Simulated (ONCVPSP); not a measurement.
# Pb: generating and testing an ONCV potential

Aim: build the potential from the settings below, then test how well it stands in for the atom: other configurations, scattering, ghost states and the plane-wave cutoff that it needs.

Program: ONCVPSP 4.0.1. Reference atom: PBE, scalar-relativistic, spherical and spin-unpolarised. All values are calculated.

## 1. Settings

Typed settings, in words:

* element: lead (Pb, Z = 82)
* type: optimised norm-conserving Vanderbilt (ONCV)
* frozen core: [Kr] 4d10 4f14
* valence charge: 22
* reference configuration: 5s2 5p6 5d10 6s2 6p2
* partial waves: 5s+6s: rc 1.10 bohr, ncon 4, nbas 8, qcut 8.6 1/bohr, 2 projectors; 5p+6p: rc 1.40 bohr, ncon 4, nbas 8, qcut 8.1 1/bohr, 2 projectors; 5d: rc 1.35 bohr, ncon 4, nbas 8, qcut 8.5 1/bohr, 2 projectors, debl 1.3 Ha
* local potential: polynomial inside 0.75 bohr (lpopt 5, dvloc0 0 Ha)
* core correction: not asked for

The nodes and maxima of the atom's own shells, from an earlier all-electron run, set the scale for the radii.

All-electron outer shells of the reference configuration (PBE, scalar-relativistic, ld1.x):

| shell | level (eV) | outermost node (bohr) | outermost maximum (bohr) |
| --- | --- | --- | --- |
| 4d | -402.09 | 0.19 | 0.39 |
| 5s | -144.16 | 0.45 | 0.79 |
| 4f | -132.89 | – | 0.35 |
| 5p | -85.83 | 0.49 | 0.88 |
| 5d | -21.18 | 0.52 | 1.07 |
| 6s | -12.04 | 1.01 | 1.95 |
| 6p | -3.50 | 1.18 | 2.67 |

## 2. Generation

Pb.dat

```
# ATOM AND REFERENCE CONFIGURATION
# atsym  z   nc   nv     iexc    psfile
  Pb 82.00   10    5        4      upf
#
#   n    l    f
    1    0    2.00
    2    0    2.00
    2    1    6.00
    3    0    2.00
    3    1    6.00
    3    2   10.00
    4    0    2.00
    4    1    6.00
    4    2   10.00
    4    3   14.00
    5    0    2.00
    5    1    6.00
    5    2   10.00
    6    0    2.00
    6    1    2.00
#
# PSEUDOPOTENTIAL AND OPTIMIZATION
# lmax
    2
#
#   l,   rc,      ep,       ncon, nbas, qcut
    0    1.10    0.00    4    8    8.60
    1    1.40    0.00    4    8    8.10
    2    1.35    0.00    4    8    8.50
#
# LOCAL POTENTIAL
# lloc, lpopt,  rc(5),   dvloc0
    4    5    0.75    0.00
#
# VANDERBILT-KLEINMAN-BYLANDER PROJECTORs
# l, nproj, debl
    0    2    3.70
    1    2    3.10
    2    2    1.30
#
# MODEL CORE CHARGE
# icmod, fcfact, rcfact
    0    0.00    0.00
#
# LOG DERIVATIVE ANALYSIS
# epsh1, epsh2, depsh
   -7.00    5.00    0.04
#
# OUTPUT GRID
# rlmax, drl
    6.00    0.01
#
# TEST CONFIGURATIONS
# ncnf
    4
# nvcnf
#   n    l    f
    5
    5    0    2.00
    5    1    6.00
    5    2   10.00
    6    0    2.00
    6    1    1.00
#
    5
    5    0    2.00
    5    1    6.00
    5    2   10.00
    6    0    2.00
    6    1    0.00
#
    5
    5    0    2.00
    5    1    6.00
    5    2   10.00
    6    0    1.00
    6    1    0.00
#
    5
    5    0    2.00
    5    1    6.00
    5    2   10.00
    6    0    1.00
    6    1    3.00
#
```

Launch:

```console
$ oncvpsp.x < Pb.dat > Pb.out
```

Output in Pb.out (without the consistency checks and plot data):

```text
ONCVPSP  (Optimized Norm-Conservinng Vanderbilt PSeudopotential)
scalar-relativistic version 4.0.1

#   n    l    f        energy (Ha)
    1    0    2.00    -3.2390345E+03
    2    0    2.00    -5.7932867E+02
    2    1    6.00    -4.9682245E+02
    3    0    2.00    -1.3906926E+02
    3    1    6.00    -1.1541788E+02
    3    2   10.00    -9.1324673E+01
    4    0    2.00    -3.1486560E+01
    4    1    6.00    -2.3737587E+01
    4    2   10.00    -1.4776623E+01
    4    3   14.00    -4.8836788E+00
    5    0    2.00    -5.2978488E+00
    5    1    6.00    -3.1543832E+00
    5    2   10.00    -7.7824862E-01
    6    0    2.00    -4.4247095E-01
    6    1    2.00    -1.2853929E-01

Reference configufation results
  iterations    22
  all-electron total energy (Ha)   -2.08819075D+04

Begin loop to  construct optimized pseudo wave functions
and semi-local pseudopoentials for all angular momenta

Calculating optimized projector #   1

 for l=   0

    Fraction of norm inside rc  0.829159
    Optimizing pswf for qcut=   8.60 a_B^-1,  ecut=  37.01 Ha
    Residual kinetic energy error=  1.41D-03 Ha

    Energy error per electron        Cutoff
         Ha          eV             Ha
         0.01000     0.27211       30.65
         0.00100     0.02721       40.21
         0.00010     0.00272      136.65
         0.00001     0.00027      169.81

Calculating optimized projector #   2

 for l=   0

    Fraction of norm inside rc  0.051487
    Optimizing pswf for qcut=   8.60 a_B^-1,  ecut=  37.01 Ha
    Residual kinetic energy error=  5.76D-04 Ha

    Energy error per electron        Cutoff
         Ha          eV             Ha
         0.01000     0.27211       27.48
         0.00100     0.02721       35.20
         0.00010     0.00272       60.38
         0.00001     0.00027      140.70

Calculating optimized projector #   1

 for l=   1

    Fraction of norm inside rc  0.897721
    Optimizing pswf for qcut=   8.11 a_B^-1,  ecut=  32.92 Ha
    Residual kinetic energy error=  9.81D-05 Ha

    Energy error per electron        Cutoff
         Ha          eV             Ha
         0.01000     0.27211       13.56
         0.00100     0.02721       24.69
         0.00010     0.00272       33.64
         0.00001     0.00027      101.06

Calculating optimized projector #   2

 for l=   1

    Fraction of norm inside rc  0.030985
    Optimizing pswf for qcut=   8.11 a_B^-1,  ecut=  32.92 Ha
    Residual kinetic energy error=  4.00D-05 Ha

    Energy error per electron        Cutoff
         Ha          eV             Ha
         0.01000     0.27211       10.74
         0.00100     0.02721       14.84
         0.00010     0.00272       29.73
         0.00001     0.00027       52.42

   Wellstate for l =  2  n =  6
     eigenvalue =   0.5218
     asymptotic potential =   1.0218
     half-point radius =  4.1227

Calculating optimized projector #   1

 for l=   2

    Fraction of norm inside rc  0.604388
    Optimizing pswf for qcut=   8.50 a_B^-1,  ecut=  36.16 Ha
    Residual kinetic energy error=  1.06D-05 Ha

    Energy error per electron        Cutoff
         Ha          eV             Ha
         0.01000     0.27211       19.88
         0.00100     0.02721       24.99
         0.00010     0.00272       28.85
         0.00001     0.00027       38.73

Calculating optimized projector #   2

 for l=   2

    Fraction of norm inside rc  0.073777
    Optimizing pswf for qcut=   8.50 a_B^-1,  ecut=  36.16 Ha
    Residual kinetic energy error=  2.56D-06 Ha

    Energy error per electron        Cutoff
         Ha          eV             Ha
         0.01000     0.27211       16.50
         0.00100     0.02721       22.09
         0.00010     0.00272       26.65
         0.00001     0.00027       30.46

Construct Vanderbilt / Kleinmman-Bylander projectors

B matrix Hermiticity error, ll=   0
   1   2    1.2562E-03

  Orthonormal projector coefficients  3.4048E+01  4.1909E+00

B matrix Hermiticity error, ll=   1
   1   2    4.2787E-04

  Orthonormal projector coefficients  2.2863E+01  2.5194E+00

B matrix Hermiticity error, ll=   2
   1   2    1.8327E-04

  Orthonormal projector coefficients  1.5035E+01  1.3220E+00

Pseudoatom total energy -193.815543

Diagnostic tests using Vanderbilt-Kleinman-Bylander pseudopotentials
  1 or more projectors used as specified by nproj input data

   l    rcore       rmatch      e in        delta e   norm test  slope test

   0   1.1052719   1.1388304  -5.2978488  -0.0000010   1.0003859   1.0004153
   0   1.1052719   1.1388304  -0.4424710   0.0000339   1.0001684   1.0001372

   1   1.4040687   1.4466993  -3.1543832  -0.0000079   1.0002445   1.0002540
   1   1.4040687   1.4466993  -0.1285393   0.0000090   1.0000940   1.0000838

   2   1.3545669   1.3956945  -0.7782486  -0.0000039   1.0001642   1.0001913
   2   1.3545669   1.3956945   0.5217514   0.0000085   1.0003995   1.0003995

 Testing for bound ghosts
   n   l    E NL Schr. Eq   E Basis Diag.   E Cutoff

       0                      -11.330788    215.54  WARNING - GHOST(-)
   1   0       -5.297850       -5.297840    215.54
   2   0       -0.442437       -0.256628    215.54

   2   1       -3.154391       -3.154388    154.31
   3   1       -0.128530        0.023614    154.31

   3   2       -0.778253       -0.776290    187.69

 Testing for highly-localized positive-energy ghosts
       l    <radius>/rc     E Basis Diag.   E Cutoff

       1        0.360799        4.774504    154.31  WARNING - GHOST(+)

Test configuration 0

   n   l     f        eae           eps        diff
   1   0  2.0000-3239.03445423
   2   0  2.0000 -579.32866961
   2   1  6.0000 -496.82245232
   3   0  2.0000 -139.06925552
   3   1  6.0000 -115.41787571
   3   2 10.0000  -91.32467310
   4   0  2.0000  -31.48655995
   4   1  6.0000  -23.73758743
   4   2 10.0000  -14.77662339
   4   3 14.0000   -4.88367876
   5   0  2.0000   -5.29784881   -5.29784981   -9.99D-07
   5   1  6.0000   -3.15438321   -3.15439112   -7.90D-06
   5   2 10.0000   -0.77824862   -0.77825257   -3.94D-06
   6   0  2.0000   -0.44247095   -0.44243710    3.39D-05
   6   1  2.0000   -0.12853929   -0.12853025    9.04D-06

    Total energies and differences
      AE_ref= -2.08819075D+04  AE_tst= -2.08819075D+04  dif=  0.00D+00
      PS_ref= -1.93815543D+02  PS_tst= -1.93815543D+02  dif= -2.84D-13
      PSP excitation error=  2.84D-13

Test configuration 1

   n   l     f        eae           eps        diff
   1   0  2.0000-3239.31894274
   2   0  2.0000 -579.61223514
   2   1  6.0000 -497.10609266
   3   0  2.0000 -139.35262244
   3   1  6.0000 -115.70125137
   3   2 10.0000  -91.60800694
   4   0  2.0000  -31.76984434
   4   1  6.0000  -24.02086295
   4   2 10.0000  -15.05986909
   4   3 14.0000   -5.16689211
   5   0  2.0000   -5.58083460   -5.58100361   -1.69D-04
   5   1  6.0000   -3.43752466   -3.43765714   -1.32D-04
   5   2 10.0000   -1.06031038   -1.06030418    6.20D-06
   6   0  2.0000   -0.70661687   -0.70658285    3.40D-05
   6   1  1.0000   -0.36222222   -0.36221192    1.03D-05

    Total energies and differences
      AE_ref= -2.08819075D+04  AE_tst= -2.08816658D+04  dif=  2.42D-01
      PS_ref= -1.93815543D+02  PS_tst= -1.93573788D+02  dif=  2.42D-01
      PSP excitation error= -1.01D-04

Test configuration 2

   n   l     f        eae           eps        diff
   1   0  2.0000-3239.65592507
   2   0  2.0000 -579.94728826
   2   1  6.0000 -497.44129063
   3   0  2.0000 -139.68721944
   3   1  6.0000 -116.03586365
   3   2 10.0000  -91.94254402
   4   0  2.0000  -32.10419988
   4   1  6.0000  -24.35518634
   4   2 10.0000  -15.39411758
   4   3 14.0000   -5.50105429
   5   0  2.0000   -5.91422626   -5.91474668   -5.20D-04
   5   1  6.0000   -3.77095058   -3.77135150   -4.01D-04
   5   2 10.0000   -1.39084196   -1.39083083    1.11D-05
   6   0  2.0000   -1.00851265   -1.00849544    1.72D-05

    Total energies and differences
      AE_ref= -2.08819075D+04  AE_tst= -2.08811717D+04  dif=  7.36D-01
      PS_ref= -1.93815543D+02  PS_tst= -1.93079466D+02  dif=  7.36D-01
      PSP excitation error= -3.34D-04

Test configuration 3

   n   l     f        eae           eps        diff
   1   0  2.0000-3240.10002336
   2   0  2.0000 -580.38714100
   2   1  6.0000 -497.88124369
   3   0  2.0000 -140.12685362
   3   1  6.0000 -116.47550149
   3   2 10.0000  -92.38198669
   4   0  2.0000  -32.54357021
   4   1  6.0000  -24.79442974
   4   2 10.0000  -15.83313271
   4   3 14.0000   -5.93987984
   5   0  2.0000   -6.35113799   -6.35207736   -9.39D-04
   5   1  6.0000   -4.20697571   -4.20764088   -6.65D-04
   5   2 10.0000   -1.81672019   -1.81663501    8.52D-05
   6   0  1.0000   -1.37769866   -1.37771849   -1.98D-05

    Total energies and differences
      AE_ref= -2.08819075D+04  AE_tst= -2.08799807D+04  dif=  1.93D+00
      PS_ref= -1.93815543D+02  PS_tst= -1.91887962D+02  dif=  1.93D+00
      PSP excitation error= -7.79D-04

Test configuration 4

   n   l     f        eae           eps        diff
   1   0  2.0000-3239.10229639
   2   0  2.0000 -579.39519628
   2   1  6.0000 -496.88890046
   3   0  2.0000 -139.13629650
   3   1  6.0000 -115.48490567
   3   2 10.0000  -91.39159658
   4   0  2.0000  -31.55383751
   4   1  6.0000  -23.80482086
   4   2 10.0000  -14.84377500
   4   3 14.0000   -4.95081858
   5   0  2.0000   -5.36499665   -5.36495150    4.51D-05
   5   1  6.0000   -3.22128427   -3.22119005    9.42D-05
   5   2 10.0000   -0.84058823   -0.84053291    5.53D-05
   6   0  1.0000   -0.48304225   -0.48301498    2.73D-05
   6   1  3.0000   -0.15501384   -0.15500386    9.97D-06

    Total energies and differences
      AE_ref= -2.08819075D+04  AE_tst= -2.08815864D+04  dif=  3.21D-01
      PS_ref= -1.93815543D+02  PS_tst= -1.93494432D+02  dif=  3.21D-01
      PSP excitation error= -4.96D-05
```

Run time: 4.1 s. Hardware: 1 thread, shared host.

Partial waves on a coarse radial grid (AE all-electron, PS pseudo):

| r (bohr) | 5s AE | 5s PS | 5d AE | 5d PS |
| --- | --- | --- | --- | --- |
| 0.070 | -0.0873 | 0.0199 | 0.2767 | 0.0014 |
| 0.140 | 0.4871 | 0.0584 | 0.2346 | 0.0111 |
| 0.210 | -0.1636 | 0.1307 | -0.1563 | 0.0358 |
| 0.280 | -0.6920 | 0.2453 | -0.4393 | 0.0803 |
| 0.350 | -0.6462 | 0.4002 | -0.4854 | 0.1461 |
| 0.420 | -0.2280 | 0.5830 | -0.3485 | 0.2323 |
| 0.490 | 0.2877 | 0.7743 | -0.1188 | 0.3349 |
| 0.560 | 0.7366 | 0.9533 | 0.1351 | 0.4479 |
| 0.630 | 1.0540 | 1.1022 | 0.3724 | 0.5636 |
| 0.700 | 1.2359 | 1.2080 | 0.5733 | 0.6745 |
| 0.770 | 1.3046 | 1.2619 | 0.7309 | 0.7736 |
| 0.840 | 1.2889 | 1.2596 | 0.8455 | 0.8557 |
| 0.910 | 1.2175 | 1.2051 | 0.9218 | 0.9175 |
| 0.980 | 1.1131 | 1.1102 | 0.9654 | 0.9578 |
| 1.050 | 0.9932 | 0.9927 | 0.9827 | 0.9768 |
| 1.120 | 0.8699 | 0.8695 | 0.9795 | 0.9765 |
| 1.190 | 0.7508 | 0.7505 | 0.9609 | 0.9599 |
| 1.260 | 0.6405 | 0.6402 | 0.9312 | 0.9309 |
| 1.330 | 0.5412 | 0.5410 | 0.8937 | 0.8935 |
| 1.400 | 0.4539 | 0.4537 | 0.8511 | 0.8510 |
| 1.470 | 0.3782 | 0.3781 | 0.8056 | 0.8054 |
| 1.540 | 0.3135 | 0.3134 | 0.7587 | 0.7586 |
| 1.610 | 0.2587 | 0.2586 | 0.7116 | 0.7115 |
| 1.680 | 0.2127 | 0.2126 | 0.6651 | 0.6650 |
| 1.750 | 0.1743 | 0.1742 | 0.6200 | 0.6199 |
| 1.820 | 0.1424 | 0.1424 | 0.5765 | 0.5765 |

## 3. The configuration tests of the same run

Energies count from the reference configuration 5s2 5p6 5d10 6s2 6p2; the error is all-electron less pseudo.

| valence configuration | charge | ΔE all-electron (eV) | error AE − PS (meV) |
| --- | --- | --- | --- |
| 5s2 5p6 5d10 6s2 6p1 | +1 | 6.576 | -2.7 |
| 5s2 5p6 5d10 6s2 6p0 | +2 | 20.021 | -9.1 |
| 5s2 5p6 5d10 6s1 6p0 | +3 | 52.431 | -21 |
| 5s2 5p6 5d10 6s1 6p3 | 0 | 8.737 | -1.3 |

## 4. Scattering by logarithmic derivatives

Taken from the files of the generation run. The phase is arctan(r·R′/R) of the radial function R, unwrapped, with energies in Ha. A pole is an energy at which the radial function vanishes at the test radius. The pseudo phase is shifted by a multiple of π to meet the all-electron one at the reference energy. Levels narrower than the energy grid can be missing from the poles. The last column is the largest difference on the grid between −0.5 and +0.5 Ha.

```tsv
channel	radius (bohr)	reference (Ha)	poles AE	poles PS	window around the reference with phases within 0.05 rad (Ha)	largest difference near zero (rad)
s	1.12	-0.44	-2.56	-2.56	the whole range	0.000
p	1.42	-0.13	-2.12	-2.12, 4.74	below 3.0	0.000
d	1.37	-0.78	1.73	1.73	the whole range	0.000
```

Phases (rad) along the scan:

| E (Ha) | s AE | s PS | p AE | p PS |
| --- | --- | --- | --- | --- |
| -6.96 | -0.493 | -0.493 | 1.232 | 1.232 |
| -6.32 | -0.928 | -0.928 | 1.177 | 1.177 |
| -5.68 | -1.176 | -1.176 | 1.084 | 1.084 |
| -5.04 | -1.322 | -1.322 | 0.892 | 0.892 |
| -4.40 | -1.417 | -1.417 | 0.342 | 0.341 |
| -3.76 | -1.483 | -1.483 | -0.801 | -0.802 |
| -3.12 | -1.534 | -1.534 | -1.318 | -1.318 |
| -2.48 | -1.575 | -1.575 | -1.508 | -1.508 |
| -1.84 | -1.611 | -1.611 | -1.610 | -1.610 |
| -1.20 | -1.642 | -1.643 | -1.683 | -1.683 |
| -0.56 | -1.672 | -1.672 | -1.746 | -1.746 |
| 0.08 | -1.702 | -1.702 | -1.812 | -1.812 |
| 0.72 | -1.732 | -1.732 | -1.892 | -1.892 |
| 1.36 | -1.765 | -1.765 | -2.003 | -2.004 |
| 2.00 | -1.802 | -1.802 | -2.183 | -2.188 |
| 2.64 | -1.844 | -1.844 | -2.519 | -2.542 |
| 3.28 | -1.896 | -1.896 | -3.129 | -3.216 |
| 3.92 | -1.962 | -1.963 | -3.766 | -3.916 |
| 4.56 | -2.051 | -2.053 | -4.127 | -4.425 |

## 5. Convergence and ghost test

From the same output: the cutoffs (Ha) at which the residual kinetic energy of the hardest occupied pseudo-wave falls to 1 and 0.1 mHa per electron are 40 Ha and 137 Ha.

The program's own ghost test: GHOST(-) flagged for s at -308.3 eV; GHOST(+) flagged for p at 129.9 eV.

Cutoff (Ha) at which the first wave of each channel reaches a given error (Ha per electron):

| error | s | p | d |
| --- | --- | --- | --- |
| 1.0e-02 | 30.6 | 13.6 | 19.9 |
| 3.2e-03 | 34.2 | 16.1 | 22.4 |
| 1.0e-03 | 40.2 | 24.7 | 25.0 |
| 3.2e-04 | 94.0 | 29.0 | 26.9 |
| 1.0e-04 | 136.7 | 33.6 | 28.9 |
| 3.2e-05 | 148.7 | 70.4 | 30.8 |
| 1.0e-05 | 169.8 | 101.1 | 38.7 |

## 6. What came out

| quantity | value |
| --- | --- |
| cutoffs for 1 and 0.1 mHa per electron, occupied waves | 40 Ha and 137 Ha |
| bound ghosts | s at -308.33 eV |
| GHOST(+) flags | p at 130 eV |
| largest test error (AE − PS) | -21 meV, for 5s2 5p6 5d10 6s1 6p0 |
| largest phase difference near zero energy, channels read | 0.000 rad |

**Reading.** It has a bound ghost (s), a state that the atom doesn't have, and that rules the file out. The worst unpolarised test, 5s2 5p6 5d10 6s1 6p0, is off by 21 meV on 52.4 eV; by total energies transferability rates as good. Atomic tests can pass in spite of a ghost, since they solve only for the levels asked. It counts as hard, with 40 Ha needed at the looser tolerance. The tighter tolerance needs 137 Ha, and converged work needs a cutoff nearer that. Near zero energy the phases of the channels with partial waves agree within 0.001 rad. The program also flags highly localised states, GHOST(+) (p). Note that the frozen 4f shell (-133 eV) lies hardly deeper, if at all, than the valence 5s shell (-144 eV). All of this concerns the isolated atom, not yet a solid.
